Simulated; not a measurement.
# Cu2Cl: a trial structure relaxed

Aim: relax Cu2Cl from this start, anti-fluorite type (Fm-3m, No. 225), and see where it ends.

Computed with an electronic-structure code (DFT PBE, scalar-relativistic, plane waves, PAW, unless a step's input says otherwise).

1 further run of the same task is left out (it didn't finish).

## Step 1: The starting structure

Symmetry: Fm-3m, No. 225, cubic system. The conventional cell has a = 5.862 Å, b = 5.862 Å, c = 5.862 Å, α = 90.00°, β = 90.00°, γ = 90.00°. Around Cu (site symmetry -43m) lie 4 Cl at 2.54 Å. Cl (site symmetry m-3m) is surrounded by 8 Cu at 2.54 Å.

Coordinates:

```xyz
3
Lattice="0.0000 2.9312 2.9312 2.9312 0.0000 2.9312 2.9312 2.9312 0.0000" Properties=species:S:1:pos:R:3 pbc="T T T"
Cu    1.4656    1.4656    1.4656
Cu    4.3969    4.3969    4.3969
Cl    0.0000    0.0000    0.0000
```

## Step 2: A first look at the start

input.yaml reads:

```yaml
crystal:
  lattice:
    - [0.0, 2.9312357412, 2.9312357412]
    - [2.9312357412, 0.0, 2.9312357412]
    - [2.9312357412, 2.9312357412, 0.0]
  atoms:
    - { symbol: Cu, position: [0.25, 0.25, 0.25], spin: 1.0 }
    - { symbol: Cu, position: [0.75, 0.75, 0.75], spin: 1.0 }
    - { symbol: Cl, position: [0.0, 0.0, 0.0] }
basis:
  ecutwfc: 420
kpoints:
  mp_grid: { grid: [6, 6, 6] }
hamiltonian:
  xc: pbe
scf:
  occupations: { method: gaussian, width: 0.1 }
  lower_state_search: "off"
output:
  forces: true
  stress: true
  eigenvalues: true
  populations: true
magnetization:
  spin_polarized: true
```

Launch:

```sh
dft run input.yaml --threads 1 --pin off --max-ram 2560MiB --backend cpu --events-out ev --progress --plain --runs-dir out
```

The program printed:

```text
Warning: RAYON_NUM_THREADS=1 ignored (pool sized by the plan → 1); use --threads N
Engine: dft, aarch64-unknown-linux-gnu
Pseudopotentials: kind: paw
Pseudopotential: Cu, paw, valence charge 19, recommended cutoff 420 eV (normal), Cu.paw
Pseudopotential: Cl, paw, valence charge 7, recommended cutoff 420 eV (normal), Cl.paw
Functional definition: PBE
  parameter kappa = 0.804
  parameter beta = 0.06672455060314922
  exchange = pbe_x(kappa = kappa, mu = beta*pi^2/3)
  correlation = pbe_c(beta = beta)
Crystal: 3 atoms, lattice volume = 50.371 Å³
Basis set: ecut = 420 eV, 941 PW (Γ), exchange–correlation on 60×60×60 points (8 copies of the dense FFT grid, shifted against one another)
Bands: 29, of which v1, the nominal top of the filled ones, is band 23 counted from 1 (22 counted from 0)
Symmetry: 48 space group operations
Space group: Fm-3m (ITA 225), of the structure as read, at distance tolerance 3.7e-5 Å
Magnetic group: BNS 225.116 (UNI 1618), of the structure as read, at distance tolerance 3.7e-5 Å
k-points: 16 of 216
Non-local potential: Cu, projectors of the file, l = 0: 3, l = 1: 2, l = 2: 3, l = 3: 1
Non-local potential: Cl, projectors of the file, l = 0: 2, l = 1: 2, l = 2: 2
PAW form: soft (Blöchl's): semilocal exchange-correlation on the pseudo side does not see the compensation charge
PAW one-centre angular grid: Cu, 590 points (default); XC on 64 Gauss nodes
PAW one-centre angular grid: Cl, 110 points (default); XC on 64 Gauss nodes
Initial density: superposition of atomic densities (chi_scale 0.1, normalization cell, long waves kept (reshape's long-wave potential 0.00 eV rms))
Starting moments: Σ|m| = 2 μB on 2 of 3 sites
Initial wavefunctions: pseudopotential atomic-orbital guess
Functional: x = pbe(κ = 0.804, μ = 0.2195149727645171), c = pbe(β = 0.06672455060314922)
SCF iter   1: F=—  HF=-14328.644992 eV  |F-HF|=—  |Δ(HF+E_count)|=         —  Δρ=1.13e-1 (↑7.47e-2 ↓1.13e-1)  dr2=2.85e0  dr2_m=3.77e0  M=0.075 μB ∫|m|=0.205 μB  β_m=0.30  ethr=3.10e-3  ⟨swp⟩=5.3  Hψ=3489  notcnv=0
preconditioner: auto → none  [insulator: Δε(μ)=0.154 eV  Ē_g=10.311 eV  σ=0.100 eV  W_gap=0.66  n_scr=14 (ndim 8)  ℏωp=28.2 eV  f_vac=0.070  D(μ)=1.09/eV (n_scr^D=8)  ε∞_Penn≈8.5]
SCF iter   2: F=—  HF=-14328.150661 eV  |F-HF|=—  |Δ(HF+E_count)|=   4.94e-1  Δρ=8.20e-2 (↑8.20e-2 ↓4.59e-2)  dr2=4.04e-1  dr2_m=1.86e0  M=0.082 μB ∫|m|=0.202 μB  β_m=0.30  ethr=3.10e-3  ⟨swp⟩=2.8  Hψ=1837  notcnv=0  defer=64
preconditioner: auto → Kerker (q_TF=auto, 2.678 Å⁻¹)  [metal: Δε(μ)=0.035 eV  Ē_g=9.693 eV  σ=0.100 eV  W_gap=0.19  n_scr=14 (ndim 8)  ℏωp=28.2 eV  f_vac=0.066  D(μ)=1.15/eV (n_scr^D=8)]
spin=Collinear: Kerker preconditioning applied to the charge; magnetization (m = ρ↑ − ρ↓) channel mixes plain (no charge-response kernel on spin).
SCF iter   3: F=—  HF=-14328.205307 eV  |F-HF|=—  |Δ(HF+E_count)|=   5.46e-2  Δρ=4.86e-2 (↑4.86e-2 ↓4.62e-2)  dr2=7.84e-2  dr2_m=1.02e0  M=0.069 μB ∫|m|=0.132 μB  β_m=0.30  ethr=8.98e-4  ⟨swp⟩=2.0  Hψ=1662  notcnv=0  defer=64
SCF iter   4: F=—  HF=-14328.262610 eV  |F-HF|=—  |Δ(HF+E_count)|=   5.73e-2  Δρ=3.86e-2 (↑3.86e-2 ↓3.01e-2)  dr2=3.00e-2  dr2_m=5.43e-1  M=0.057 μB ∫|m|=0.105 μB  β_m=0.30  ethr=1.74e-4  ⟨swp⟩=2.0  Hψ=1470  notcnv=0  defer=64
SCF iter   5: F=—  HF=-14328.287291 eV  |F-HF|=—  |Δ(HF+E_count)|=   2.47e-2  Δρ=2.66e-2 (↑2.40e-2 ↓2.66e-2)  dr2=1.99e-3  dr2_m=2.95e-1  M=0.040 μB ∫|m|=0.081 μB  β_m=0.30  ethr=6.67e-5  ⟨swp⟩=2.0  Hψ=1621  notcnv=0  defer=64
SCF iter   6: F=—  HF=-14328.304452 eV  |F-HF|=—  |Δ(HF+E_count)|=   1.72e-2  Δρ=1.94e-2 (↑1.79e-2 ↓1.94e-2)  dr2=9.27e-4  dr2_m=1.60e-1  M=0.028 μB ∫|m|=0.063 μB  β_m=0.30  ethr=4.42e-6  ⟨swp⟩=2.0  Hψ=1408  notcnv=0  defer=64
SCF iter   7: F=—  HF=-14328.317199 eV  |F-HF|=—  |Δ(HF+E_count)|=   1.27e-2  Δρ=1.48e-2 (↑1.28e-2 ↓1.48e-2)  dr2=1.57e-3  dr2_m=8.76e-2  M=0.018 μB ∫|m|=0.049 μB  β_m=0.30  ethr=2.06e-6  ⟨swp⟩=2.0  Hψ=1593  notcnv=0  defer=64
Mixer restart at iter 7: flushing history
spin-set hold released at iteration 7 (site moments contracting): the magnetisation degrees of freedom join the quasi-Newton model from the next iteration; the mixer history was flushed
SCF iter   8: F=—  HF=-14328.321695 eV  |F-HF|=—  |Δ(HF+E_count)|=   4.50e-3  Δρ=1.08e-2 (↑9.53e-3 ↓1.08e-2)  dr2=7.15e-4  dr2_m=4.78e-2  M=0.012 μB ∫|m|=0.038 μB  β_m=0.65  ethr=2.06e-6  ⟨swp⟩=1.9  Hψ=1157  notcnv=0  defer=64
SCF iter   9: F=—  HF=-14328.327163 eV  |F-HF|=—  |Δ(HF+E_count)|=   5.47e-3  Δρ=2.92e-4 (↑1.74e-4 ↓2.92e-4)  dr2=6.62e-5  dr2_m=5.36e-6  M=-0.005 μB ∫|m|=0.007 μB  β_m=0.67  ethr=1.59e-6  ⟨swp⟩=2.2  Hψ=1497  notcnv=0  defer=64
SCF iter  10: F=—  HF=-14328.327248 eV  |F-HF|=—  |Δ(HF+E_count)|=   8.46e-5  Δρ=6.56e-4 (↑6.56e-4 ↓5.87e-4)  dr2=4.44e-4  dr2_m=1.76e-6  M=-0.003 μB ∫|m|=0.005 μB  β_m=0.67  ethr=1.47e-7  ⟨swp⟩=2.1  Hψ=1593  notcnv=0  defer=64
SCF iter  11: F=—  HF=-14328.327163 eV  |F-HF|=—  |Δ(HF+E_count)|=   8.49e-5  Δρ=1.26e-4 (↑1.26e-4 ↓8.33e-5)  dr2=1.88e-5  dr2_m=1.15e-6  M=-0.003 μB ∫|m|=0.004 μB  β_m=0.83  ethr=1.47e-7  ⟨swp⟩=2.0  Hψ=1588  notcnv=0  defer=64
SCF iter  12: F=—  HF=-14328.327151 eV  |F-HF|=—  |Δ(HF+E_count)|=   1.19e-5  Δρ=3.15e-5 (↑2.65e-5 ↓3.15e-5)  dr2=2.39e-6  dr2_m=8.53e-8  M=-0.001 μB ∫|m|=0.001 μB  β_m=0.92  ethr=4.18e-8  ⟨swp⟩=2.2  Hψ=1163  notcnv=0  defer=64
SCF iter  13: F=—  HF=-14328.327153 eV  |F-HF|=—  |Δ(HF+E_count)|=   1.82e-6  Δρ=2.79e-5 (↑1.80e-5 ↓2.79e-5)  dr2=1.13e-6  dr2_m=3.88e-8  M=-0.000 μB ∫|m|=0.001 μB  β_m=0.96  ethr=5.32e-9  ⟨swp⟩=2.0  Hψ=1178  notcnv=0  defer=64
SCF iter  14: F=—  HF=-14328.327153 eV  |F-HF|=—  |Δ(HF+E_count)|=   6.88e-7  Δρ=9.59e-6 (↑8.55e-6 ↓9.59e-6)  dr2=1.66e-7  dr2_m=1.85e-10  M=-0.000 μB ∫|m|=0.000 μB  β_m=0.98  ethr=2.52e-9  ⟨swp⟩=2.0  Hψ=1234  notcnv=0  defer=64
iter 15 did not close the SCF: its close was put off for a magnetic moment that had not settled (scf_convergence_deferred on its scf_iter line)
SCF iter  15: F=-14328.327153 eV  HF=-14328.327153 eV  |F-HF|=2.15e-9  |Δ(HF+E_count)|=   3.56e-8  Δρ=2.39e-6 (↑1.36e-6 ↓2.39e-6)  dr2=2.22e-9  dr2_m=1.36e-9  M=0.000 μB ∫|m|=0.000 μB  β_m=0.99  ethr=2.22e-10  ⟨swp⟩=8.6  Hψ=3418  notcnv=0
iter 16 did not close the SCF: its close was put off for a magnetic moment that had not settled (scf_convergence_deferred on its scf_iter line)
SCF iter  16: F=-14328.327153 eV  HF=-14328.327153 eV  |F-HF|=2.76e-10  |Δ(HF+E_count)|=   4.20e-9  Δρ=6.23e-7 (↑6.23e-7 ↓5.81e-7)  dr2=1.69e-11  dr2_m=1.65e-10  M=0.000 μB ∫|m|=0.000 μB  β_m=0.99  ethr=4.94e-12  ⟨swp⟩=1.0  Hψ=2332  notcnv=0
SCF iter  17: F=-14328.327153 eV  HF=-14328.327153 eV  |F-HF|=3.64e-12  |Δ(HF+E_count)|=  5.38e-10  Δρ=3.16e-8 (↑3.16e-8 ↓2.77e-8)  dr2=5.47e-13  dr2_m=2.57e-13  M=0.000 μB ∫|m|=0.000 μB  ethr=1.00e-12  ⟨swp⟩=1.0  Hψ=2366  notcnv=0
WARN: the starting moments were not kept: the SCF closed with an absolute magnetisation of 1.0e-6 μB, where they sum to 2 μB in size (2 sites). That is at most 0.1 of that sum. Measured as dr2_m measures the in/out step, that magnetisation stands 1.0e-13 eV from none, at or under the dr2_threshold of 1.0e-7 eV: it is no larger than a step whose dr2_m would equal this threshold. The system may hold no moment; this SCF shows only that its start led to no more than that. To try another start: raise the starting moments (crystal.atoms[].spin, magnetization.per_species, magnetization.initial_magnetization, or on a non-collinear deck that types none of these the spinor_matrix: blocks that start its atoms; where the total moment is fixed, keep their sum and leave initial_magnetization as it is; typed ones take the place of any that the run laid by itself, positive ones on a crystal's lanthanoids without a Hubbard term where scf.initial_density.shell_occupations: [] is typed) or, if the notice of its spin-set hold's release reads "site moments contracting" or "site moments show no strong build", lengthen the hold (scf.mixing.spin_hold: { on: { confirm: 4 } }). Each may lead to a state that holds a moment. A second SCF, from the converged charge density, with the starting moments and any scf.initial_density.shell_occupations laid on it anew, would have followed, and was not run: the deck does not ask for one (magnetization.retry_lost_moments is false, the default). To let it run, set magnetization.retry_lost_moments: true and run the deck again, where that key's refused combinations let it; where memory then withholds it, that run's warning says so.
SCF 1 converged in 17 iterations: F = -14328.327153 eV  dr2 = 5.47e-13
SCF converged after 17 iterations
Magnetization: 0.0000 μB (22.5000 up, 22.5000 down)
Absolute magnetization: 0.0000 μB (∫|ρ↑−ρ↓|, with the PAW one-centre terms)
Spin contamination: 0.0000 ħ² per cell (⟨S²⟩ above its minimum at these occupations)
Per-site moments (μB) at R_I (Å): [(5.3770618781300434e-8, 1.0471414042485447), (5.3770618824677474e-8, 1.0471414042485447), (2.3091163406015273e-7, 1.0471414042485447)]
Free energy (F): -14328.327153 eV
Harris-Foulkes:  -14328.327153 eV  (|F-HF|=3.64e-12)
Internal energy: -14328.319186 eV  (E = F + TS)
E sigma→0 (E₀):  -14328.323170 eV
Entropy (-TS):   -0.007968 eV (-2.656 meV/atom)
Fermi energy:    10.748228 eV
--- Per-component energies (eV) ---
  E_band       = -928.689364
  E_kinetic    = 761.679914
  E_local      = -10373.097868  (includes V_loc(G=0)·N_el)
  E_nonlocal   = 835.334235
  E_hartree    = 4569.231492
  E_xc         = -281.602047
  E_vxc        = -346.960212  (∫ρ·V_xc dr)
  E_paw        = -4008.323745  (= ΣΔE_a)
  E_vpaw       = -944.108982  (= ΣTr[D̂ρ^β])
  E_aug_tail   = 0.000655  (compensation charges beyond the density's cutoff)
  E_ewald      = -5831.541820
  E_smearing   = -0.007968  (= −TS)
  E_closure    = -0.000000  (closes the sum)
  Σ components = -14328.327153   (vs F -14328.327153, Δ=0.00e0)
--- Forces (eV/Å), atoms counted from 1 ---
  atom   1  Cu     0.00000000    -0.00000000     0.00000000
  atom   2  Cu     0.00000000     0.00000000    -0.00000000
  atom   3  Cl    -0.00000000     0.00000000    -0.00000000
  max |Σ_I F_I| component: 3.70e-17 eV/Å
--- Stress (GPa, compression-positive) ---
        1.774448      -0.000000      -0.000000
       -0.000000       1.774448      -0.000000
       -0.000000      -0.000000       1.774448
  P = ⅓ Tr σ = 1.7744 GPa (17.744 kbar)
--- Band table (eV; the first three rows and the last of 32) ---
  k-point 0 ↑: bands = ["-101.5211", "-101.5194", "-58.9354", "-58.9354", "-58.9354", "-58.9265", "-58.9265", "-58.9265", "-7.3988", "4.2288", "4.2288", "4.2288", "7.4265", "7.4265", "7.5226", "8.5562", "8.5562", "8.5562", "8.8996", "8.8996", "9.2624", "9.2624", "9.2624", "13.9001", "13.9001", "13.9001", "17.7208", "19.7797", "19.7797"]
  k-point 1 ↑: bands = ["-101.5210", "-101.5196", "-58.9349", "-58.9348", "-58.9348", "-58.9271", "-58.9271", "-58.9271", "-7.3281", "3.7180", "4.2337", "4.2337", "7.5014", "7.5014", "8.1897", "8.3878", "8.4675", "8.4675", "8.7582", "8.7582", "9.2373", "9.2373", "9.2652", "13.1285", "14.3383", "14.3383", "18.5386", "18.5386", "18.7448"]
  k-point 2 ↑: bands = ["-101.5207", "-101.5199", "-58.9333", "-58.9332", "-58.9332", "-58.9288", "-58.9287", "-58.9287", "-7.1810", "2.9962", "4.2416", "4.2416", "7.7194", "7.7194", "8.1323", "8.2681", "8.2681", "8.4548", "8.4548", "8.5541", "9.2269", "9.2269", "9.5704", "13.0135", "14.9048", "14.9048", "18.2485", "18.5550", "18.5550"]
  k-point 15 ↓: bands = ["-101.5205", "-101.5202", "-58.9370", "-58.9365", "-58.9337", "-58.9284", "-58.9255", "-58.9252", "-7.0095", "2.9490", "3.6721", "4.0800", "7.6007", "7.6223", "7.7216", "8.1819", "8.3125", "8.3298", "8.3492", "8.5326", "8.8442", "8.8909", "12.5375", "12.7171", "13.7583", "15.0970", "17.8110", "19.3598", "20.4433"]
--- Löwdin populations: 3 sites ---
  site symbol       q [e]    m [muB]
     0     Cu     18.6769     0.0000
     1     Cu     18.6769     0.0000
     2     Cl      7.3819     0.0000
  spilling = 0.005875 (of n_electrons = 45.000000)
```

Wall time 4.8 s (1 thread of Arm Neoverse V2, shared host); peak memory 0.31 GiB.

Site by site:

```
atom  Löwdin electrons
 Cu1             18.68
 Cu2             18.68
 Cl3              7.38
```

The Löwdin counts miss 0.26 of the 45 electrons, which the atomic orbitals do not span, so they are no charges.

Read-out: pressure 1.8 GPa, largest force 0.00 eV/Å, gap on this mesh none (metal). The gap decides the next run's mesh: 14×14×14 points.

[end of part 1 of 2]
